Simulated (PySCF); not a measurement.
# H2 (SMILES [H][H]) at CAM-B3LYP/aug-cc-pVTZ

What is the vertical electron affinity of H2 at CAM-B3LYP/aug-cc-pVTZ? 

Program for the calculation: PySCF 2.14.0.

3 further runs of the same task are left out: 3 set aside as unsound or not needed.

**1. The structure to begin with**

H2 has 2 atoms, charge 0, and is taken as a singlet. As SMILES, `[H][H]`. The shape is that of a PBE0-D4/def2-TZVP optimisation.

Bond lengths: H1–H2 0.746 Å.

**2. A single-point energy at CAM-B3LYP/aug-cc-pVTZ**

job.py

```python
from pyscf import gto, dft

mol = gto.M(
    atom='''
H    0.319300  -0.099200   0.165500
H   -0.319300   0.099200  -0.165500
''',
    basis='aug-cc-pvtz',
    verbose=3,
    max_memory=1860,
    spin=0,
)

calc0 = dft.RKS(mol, xc='cam-b3lyp')
calc0.grids.level = 5
calc0.conv_tol = 1e-10
calc0.kernel()
if not calc0.converged:
    calc0 = calc0.newton().run(calc0.mo_coeff, calc0.mo_occ)

e_final = calc0.e_tot
print(f'total energy: {e_final:.8f} hartree')
```

The run is started by

```sh
$ OMP_NUM_THREADS=1 python job.py
```

Log:

```text
converged SCF energy = -1.17160825151434
total energy: -1.17160825 hartree
```

Run time: 1.5 s. Hardware: 1 thread of Arm Neoverse V1, shared host; peak memory 0.2 GiB.

**3. The doublet anion**

calc.py

```python
from pyscf import gto, dft

mol = gto.Mole()
mol.atom = [
    ('H', (0.319300, -0.099200, 0.165500)),
    ('H', (-0.319300, 0.099200, -0.165500)),
]
mol.basis = 'aug-cc-pvtz'
mol.spin = 1
mol.max_memory = 1860
mol.charge = -1
mol.verbose = 3
mol.build()

calc0 = dft.UKS(mol)
calc0.xc = 'cam-b3lyp'
calc0.conv_tol = 1e-10
calc0.grids.level = 5
calc0.kernel()
if not calc0.converged:
    calc0 = calc0.newton().run(calc0.mo_coeff, calc0.mo_occ)

energy = calc0.e_tot
print('Final energy', energy)
```

The run is started by

```sh
$ OMP_NUM_THREADS=1 python calc.py
```

Log:

```text
WARN: HOMO 0.0261596910117143 >= LUMO 0.0261596910117139

converged SCF energy = -1.12750677390605  <S^2> = 0.75006526  2S+1 = 2.0000653
Final energy -1.1275067739060503
```

Wall time 2.5 s (1 thread of Arm Neoverse V1, shared host); peak memory 0.21 GiB.

**4. Results**

Level: CAM-B3LYP/aug-cc-pVTZ.

| quantity | value |
| --- | --- |
| singlet H2: total energy | -1.17161 Eh |
| singlet H2: dipole moment | 0.00 D |
| singlet H2: HOMO energy | -13.59 eV |
| singlet H2: LUMO energy | 0.94 eV |
| singlet H2: HOMO–LUMO gap | 14.53 eV |
| doublet anion: total energy | -1.12751 Eh |
| doublet anion: HOMO energy (highest over α and β) | 1.68 eV |
| doublet anion: LUMO energy (lowest over α and β) | 3.74 eV |
| doublet anion: ⟨S²⟩ | 0.750 |
| vertical electron affinity (to the doublet anion) | -1.200 eV |

The anion lies 1.20 eV (28 kcal/mol) above the neutral: the electron isn't bound at this level, and such a value depends on the basis. The HOMO (doublet anion) lies at positive energy, 1.68 eV; only total energies tell whether the electron is bound.
